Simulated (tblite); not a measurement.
# BSnNH6 (SMILES [BH2][SnH2][NH2]), step by step

We compute energy and forces (IPEA1-xTB), then energy and gradient (IPEA1-xTB), then energy and forces, then energy and gradient, then energy and gradient of BSnNH6. The setting varied is the accuracy. 

The calculation is run with tblite 0.8.0.

5 further runs of the same task are left out: 5 set aside as unsound or not needed.

**1. The molecule**

BSnNH6: 9 atoms, total charge 0, spin state singlet. SMILES: `[BH2][SnH2][NH2]`. The shape comes from GFN2-xTB, which is rough for such elements, and wasn't checked as a minimum. This is one conformer, not always the lowest.

Bond lengths: B1–Sn2 2.186 Å, Sn2–N3 2.026 Å, B1–H4 1.163 Å, B1–H5 1.162 Å, Sn2–H6 1.671 Å, Sn2–H7 1.703 Å, N3–H8 1.011 Å, N3–H9 1.010 Å. Some angles: B1–Sn2–N3 107.9°, B1–Sn2–H6 118.3°, B1–Sn2–H7 115.1°, N3–Sn2–H6 101.1°, N3–Sn2–H7 111.4°, Sn2–B1–H4 120.4°, Sn2–B1–H5 120.7°, Sn2–N3–H8 115.3°, Sn2–N3–H9 115.9°, H6–Sn2–H7 102.2°.

**2. Energy and forces at IPEA1-xTB (ALPB chcl3, accuracy 3) (run 4)**

Contents of job.py:

```python
"""IPEA1-xTB energy and gradient with ASE"""
import json
import numpy as np
from ase import Atoms
from tblite.ase import TBLite
from ase.units import Debye

system = Atoms(
    symbols=["B", "Sn", "N", "H", "H", "H", "H", "H", "H"],
    positions=[
        [-1.160590, 0.588250, -1.329340],
        [0.623630, 0.294820, -0.100480],
        [0.087410, -0.787250, 1.526620],
        [-1.893730, -0.293640, -1.524170],
        [-1.388820, 1.622600, -1.806980],
        [1.319720, 1.633280, 0.617550],
        [1.948420, -0.410680, -0.905240],
        [-0.358110, -1.672430, 1.328360],
        [0.822080, -0.974950, 2.193680],
    ],
)
start = system.get_positions()

system.calc = TBLite(method="IPEA1-xTB", accuracy=3, solvation=("alpb", "chcl3"))
print(f"Energy: {system.get_potential_energy():.6f} eV")
print(f"Dipole: {np.linalg.norm(system.get_dipole_moment()) / Debye:.4f} D")
print("Charges:", np.round(system.get_charges(), 4))
print("Forces (eV/angstrom):")
for a, F in zip(system, system.get_forces()):
    print(f"{a.symbol:<2} {F[0]:11.6f} {F[1]:11.6f} {F[2]:11.6f}")
json.dump(dict(energy=system.get_potential_energy(), forces=system.get_forces().tolist(), dipole=system.get_dipole_moment().tolist(), charges=system.get_charges().tolist(),
               symbols=system.get_chemical_symbols(), start=start.tolist(), final=system.positions.tolist()), open("results.json", "w"))
```

On the command line:

```
$ python job.py
```

Log:

```text
------------------------------------------------------------
  cycle        total energy    energy error   density error
------------------------------------------------------------
      1     -10.91690380333  -1.1044465E+01   4.7714981E-01
      2     -11.14018918514  -2.2328538E-01   2.2389801E-01
      3     -11.15082615077  -1.0636966E-02   1.4620748E-01
      4     -11.16366753171  -1.2841381E-02   1.8204992E-02
      5     -11.16502975620  -1.3622245E-03   2.0112362E-03
      6     -11.16503171772  -1.9615132E-06   1.1740877E-03
      7     -11.16503269857  -9.8085105E-07   5.9616944E-04
      8     -11.16503419464  -1.4960696E-06   2.3330125E-04
      9     -11.16503433138  -1.3674694E-07   8.0691158E-06
------------------------------------------------------------

 total:                                   0.004 sec
Energy: -303.816059 eV
Dipole: 1.6121 D
Charges: [-0.0021  0.0402 -0.3809  0.0028  0.0072 -0.0077  0.0181  0.1599  0.1625]
Forces (eV/angstrom):
B     0.754886   -0.158979    0.529456
Sn    1.995252    0.901172   -0.779063
N    -0.517554   -0.240868    0.614389
H    -0.745932   -0.485182   -0.299788
H    -0.497476    0.715148   -0.555935
H    -0.337755   -0.498410   -0.297522
H    -0.772767    0.318764    0.415279
H    -0.133293   -0.365171    0.083983
H     0.254640   -0.186474    0.289201
```

Wall time 0.18 s (1 thread of Arm Neoverse V1, shared host).

**3. Energy and forces at IPEA1-xTB (ALPB chcl3) (run 5)**

Contents of job.py:

```python
import json
import numpy as np
from ase import Atom, Atoms
from tblite.ase import TBLite
from ase.units import kJ, mol as mol_
from ase.units import Debye

system = Atoms([
    Atom("B", (-1.160590, 0.588250, -1.329340)),
    Atom("Sn", (0.623630, 0.294820, -0.100480)),
    Atom("N", (0.087410, -0.787250, 1.526620)),
    Atom("H", (-1.893730, -0.293640, -1.524170)),
    Atom("H", (-1.388820, 1.622600, -1.806980)),
    Atom("H", (1.319720, 1.633280, 0.617550)),
    Atom("H", (1.948420, -0.410680, -0.905240)),
    Atom("H", (-0.358110, -1.672430, 1.328360)),
    Atom("H", (0.822080, -0.974950, 2.193680)),
])
start = system.get_positions()

system.calc = TBLite(method="IPEA1-xTB", charge=0, accuracy=1, solvation=("alpb", "chcl3"))
print(f"E: {system.get_potential_energy() / (kJ / mol_):.6f} kJ/mol")
print(f"Dipole: {np.linalg.norm(system.get_dipole_moment()) / Debye:.4f} D")
for a, q in zip(system, system.get_charges()):
    print(f"{a.symbol}{a.index + 1} {q:+.4f}")
print("Forces (eV/angstrom):")
for a, F in zip(system, system.get_forces()):
    print(f"{a.symbol:<2} {F[0]:11.6f} {F[1]:11.6f} {F[2]:11.6f}")
json.dump(dict(energy=system.get_potential_energy(), forces=system.get_forces().tolist(), dipole=system.get_dipole_moment().tolist(), charges=system.get_charges().tolist(),
               symbols=system.get_chemical_symbols(), start=start.tolist(), final=system.positions.tolist()), open("results.json", "w"))
```

On the command line:

```
$ python job.py
```

Log:

```text
------------------------------------------------------------
  cycle        total energy    energy error   density error
------------------------------------------------------------
      1     -10.91690380333  -1.1044465E+01   4.7714981E-01
      2     -11.14018918514  -2.2328538E-01   2.2389801E-01
      3     -11.15082615077  -1.0636966E-02   1.4620748E-01
      4     -11.16366753171  -1.2841381E-02   1.8204992E-02
      5     -11.16502975620  -1.3622245E-03   2.0112362E-03
      6     -11.16503171772  -1.9615132E-06   1.1740877E-03
      7     -11.16503269857  -9.8085105E-07   5.9616944E-04
      8     -11.16503419464  -1.4960696E-06   2.3330125E-04
      9     -11.16503433138  -1.3674694E-07   8.0691158E-06
------------------------------------------------------------

 total:                                   0.004 sec
E: -29313.793604 kJ/mol
Dipole: 1.6121 D
B1 -0.0021
Sn2 +0.0402
N3 -0.3809
H4 +0.0028
H5 +0.0072
H6 -0.0077
H7 +0.0181
H8 +0.1599
H9 +0.1625
Forces (eV/angstrom):
B     0.754886   -0.158979    0.529456
Sn    1.995252    0.901172   -0.779063
N    -0.517554   -0.240868    0.614389
H    -0.745932   -0.485182   -0.299788
H    -0.497476    0.715148   -0.555935
H    -0.337755   -0.498410   -0.297522
H    -0.772767    0.318764    0.415279
H    -0.133293   -0.365171    0.083983
H     0.254640   -0.186474    0.289201
```

Wall time 0.18 s (1 thread of Arm Neoverse V1, shared host).

**4. Energy and forces at IPEA1-xTB (ALPB chcl3) (run 6)**

Contents of job.py:

```python
import json
import numpy as np
from ase import Atoms
from tblite.ase import TBLite
from ase.units import Debye

mol = Atoms(
    symbols=["B", "Sn", "N", "H", "H", "H", "H", "H", "H"],
    positions=[
        [-1.160590, 0.588250, -1.329340],
        [0.623630, 0.294820, -0.100480],
        [0.087410, -0.787250, 1.526620],
        [-1.893730, -0.293640, -1.524170],
        [-1.388820, 1.622600, -1.806980],
        [1.319720, 1.633280, 0.617550],
        [1.948420, -0.410680, -0.905240],
        [-0.358110, -1.672430, 1.328360],
        [0.822080, -0.974950, 2.193680],
    ],
)
start = mol.get_positions()

mol.calc = TBLite(
    method="IPEA1-xTB",
    charge=0,
    accuracy=0.3,
    solvation=("alpb", "chcl3"),
)
print(f"Energy: {mol.get_potential_energy():.6f} eV")
print(f"Dipole: {np.linalg.norm(mol.get_dipole_moment()) / Debye:.4f} D")
for a, q in zip(mol, mol.get_charges()):
    print(f"{a.symbol}{a.index + 1} {q:+.4f}")
print("Forces (eV/angstrom):")
for a, F in zip(mol, mol.get_forces()):
    print(f"{a.symbol:<2} {F[0]:11.6f} {F[1]:11.6f} {F[2]:11.6f}")
json.dump(dict(energy=mol.get_potential_energy(), forces=mol.get_forces().tolist(), dipole=mol.get_dipole_moment().tolist(), charges=mol.get_charges().tolist(),
               symbols=mol.get_chemical_symbols(), start=start.tolist(), final=mol.positions.tolist()), open("results.json", "w"))
```

On the command line:

```
$ python job.py
```

Log:

```text
------------------------------------------------------------
  cycle        total energy    energy error   density error
------------------------------------------------------------
      1     -10.91690380333  -1.1044465E+01   4.7714981E-01
      2     -11.14018918514  -2.2328538E-01   2.2389801E-01
      3     -11.15082615077  -1.0636966E-02   1.4620748E-01
      4     -11.16366753171  -1.2841381E-02   1.8204992E-02
      5     -11.16502975620  -1.3622245E-03   2.0112362E-03
      6     -11.16503171772  -1.9615132E-06   1.1740877E-03
      7     -11.16503269857  -9.8085105E-07   5.9616944E-04
      8     -11.16503419464  -1.4960696E-06   2.3330125E-04
      9     -11.16503433138  -1.3674694E-07   8.0691158E-06
     10     -11.16503433164  -2.5729463E-10   2.1493747E-06
------------------------------------------------------------

 total:                                   0.004 sec
Energy: -303.816059 eV
Dipole: 1.6122 D
B1 -0.0021
Sn2 +0.0402
N3 -0.3809
H4 +0.0028
H5 +0.0072
H6 -0.0077
H7 +0.0181
H8 +0.1599
H9 +0.1625
Forces (eV/angstrom):
B     0.754866   -0.158979    0.529473
Sn    1.995288    0.901229   -0.779140
N    -0.517538   -0.240929    0.614428
H    -0.745931   -0.485182   -0.299790
H    -0.497463    0.715140   -0.555940
H    -0.337764   -0.498423   -0.297511
H    -0.772789    0.318758    0.415304
H    -0.133282   -0.365146    0.083991
H     0.254614   -0.186468    0.289186
```

Run time: 0.18 s. Hardware: 1 thread of Arm Neoverse V1, shared host.

Run 7 isn't shown in full; the table further down has it.

**5. Energy and gradient at IPEA1-xTB (ALPB chcl3) (run 8)**

Contents of xtb_job.py:

```python
import json
import numpy as np
from ase import Atom, Atoms
from tblite.ase import TBLite
from ase.units import kJ, mol as mol_
from ase.units import Debye

atoms = Atoms([
    Atom("B", (-1.160590, 0.588250, -1.329340)),
    Atom("Sn", (0.623630, 0.294820, -0.100480)),
    Atom("N", (0.087410, -0.787250, 1.526620)),
    Atom("H", (-1.893730, -0.293640, -1.524170)),
    Atom("H", (-1.388820, 1.622600, -1.806980)),
    Atom("H", (1.319720, 1.633280, 0.617550)),
    Atom("H", (1.948420, -0.410680, -0.905240)),
    Atom("H", (-0.358110, -1.672430, 1.328360)),
    Atom("H", (0.822080, -0.974950, 2.193680)),
])
start = atoms.get_positions()

atoms.calc = TBLite(
    method="IPEA1-xTB",
    charge=0,
    accuracy=0.01,
    solvation=("alpb", "chcl3"),
)
print(f"Potential energy: {atoms.get_potential_energy() / (kJ / mol_):.6f} kJ/mol")
print(f"Dipole: {np.linalg.norm(atoms.get_dipole_moment()) / Debye:.4f} D")
print("Charges:", np.round(atoms.get_charges(), 4))
print("Forces (eV/angstrom):")
for a, F in zip(atoms, atoms.get_forces()):
    print(f"{a.symbol:<2} {F[0]:11.6f} {F[1]:11.6f} {F[2]:11.6f}")
json.dump(dict(energy=atoms.get_potential_energy(), forces=atoms.get_forces().tolist(), dipole=atoms.get_dipole_moment().tolist(), charges=atoms.get_charges().tolist(),
               symbols=atoms.get_chemical_symbols(), start=start.tolist(), final=atoms.positions.tolist()), open("results.json", "w"))
```

On the command line:

```
$ python xtb_job.py
```

Log:

```text
------------------------------------------------------------
  cycle        total energy    energy error   density error
------------------------------------------------------------
      1     -10.91690380333  -1.1044465E+01   4.7714981E-01
      2     -11.14018918514  -2.2328538E-01   2.2389801E-01
      3     -11.15082615077  -1.0636966E-02   1.4620748E-01
      4     -11.16366753171  -1.2841381E-02   1.8204992E-02
      5     -11.16502975620  -1.3622245E-03   2.0112362E-03
      6     -11.16503171772  -1.9615132E-06   1.1740877E-03
      7     -11.16503269857  -9.8085105E-07   5.9616944E-04
      8     -11.16503419464  -1.4960696E-06   2.3330125E-04
      9     -11.16503433138  -1.3674694E-07   8.0691158E-06
     10     -11.16503433164  -2.5729463E-10   2.1493747E-06
     11     -11.16503433165  -8.3080209E-12   1.7869947E-07
------------------------------------------------------------

 total:                                   0.004 sec
Potential energy: -29313.793604 kJ/mol
Dipole: 1.6122 D
Charges: [-0.0021  0.0402 -0.3809  0.0028  0.0072 -0.0077  0.0181  0.1599  0.1625]
Forces (eV/angstrom):
B     0.754867   -0.158977    0.529471
Sn    1.995282    0.901219   -0.779137
N    -0.517540   -0.240919    0.614426
H    -0.745930   -0.485183   -0.299790
H    -0.497464    0.715141   -0.555940
H    -0.337762   -0.498420   -0.297511
H    -0.772787    0.318759    0.415302
H    -0.133284   -0.365150    0.083989
H     0.254618   -0.186470    0.289189
```

Wall time 0.18 s (1 thread of Arm Neoverse V1, shared host).

**6. Overview of the runs**

| run | level | accuracy | energy (Eh) | dipole moment (D) | largest force (eV/Å) | wall time |
| --- | --- | --- | --- | --- | --- | --- |
| 4 | IPEA1-xTB (ALPB chcl3, accuracy 3) | 3 | -11.165034 | 1.61 | 2.324 | 0.18 s |
| 5 | IPEA1-xTB (ALPB chcl3) | 1 | -11.165034 | 1.61 | 2.324 | 0.18 s |
| 6 | IPEA1-xTB (ALPB chcl3) | 0.3 | -11.165034 | 1.61 | 2.324 | 0.18 s |
| 7 | IPEA1-xTB (ALPB chcl3) | 0.1 | -11.165034 | 1.61 | 2.324 | 0.18 s |
| 8 | IPEA1-xTB (ALPB chcl3) | 0.01 | -11.165034 | 1.61 | 2.324 | 0.18 s |

Convergence of the total energy of singlet BSnNH6 with the accuracy, against the last point:

| accuracy | from the last (mEh) | wall time |
| --- | --- | --- |
| 3 | +0.000 | 0.18 s |
| 1 | +0.000 | 0.18 s |
| 0.3 | +0.000 | 0.18 s |
| 0.1 | +0.000 | 0.18 s |
| 0.01 | +0.000 | 0.18 s |

Convergence of the dipole moment of singlet BSnNH6 with the accuracy, against the last point:

| accuracy | from the last (D) | wall time |
| --- | --- | --- |
| 3 | -0.0000 | 0.18 s |
| 1 | -0.0000 | 0.18 s |
| 0.3 | -0.0000 | 0.18 s |
| 0.1 | +0.0000 | 0.18 s |
| 0.01 | +0.0000 | 0.18 s |

**7. Summary of results**

| quantity | value |
| --- | --- |
| run 8, IPEA1-xTB: total energy | -11.16503 Eh |
| run 8, IPEA1-xTB: dipole moment | 1.61 D |
| run 8, IPEA1-xTB: largest force on an atom | 2.324 eV/Å |

The total energy agrees within 0.001 eV over the runs. All runs together took 0.9 s, the longest 0.18 s.
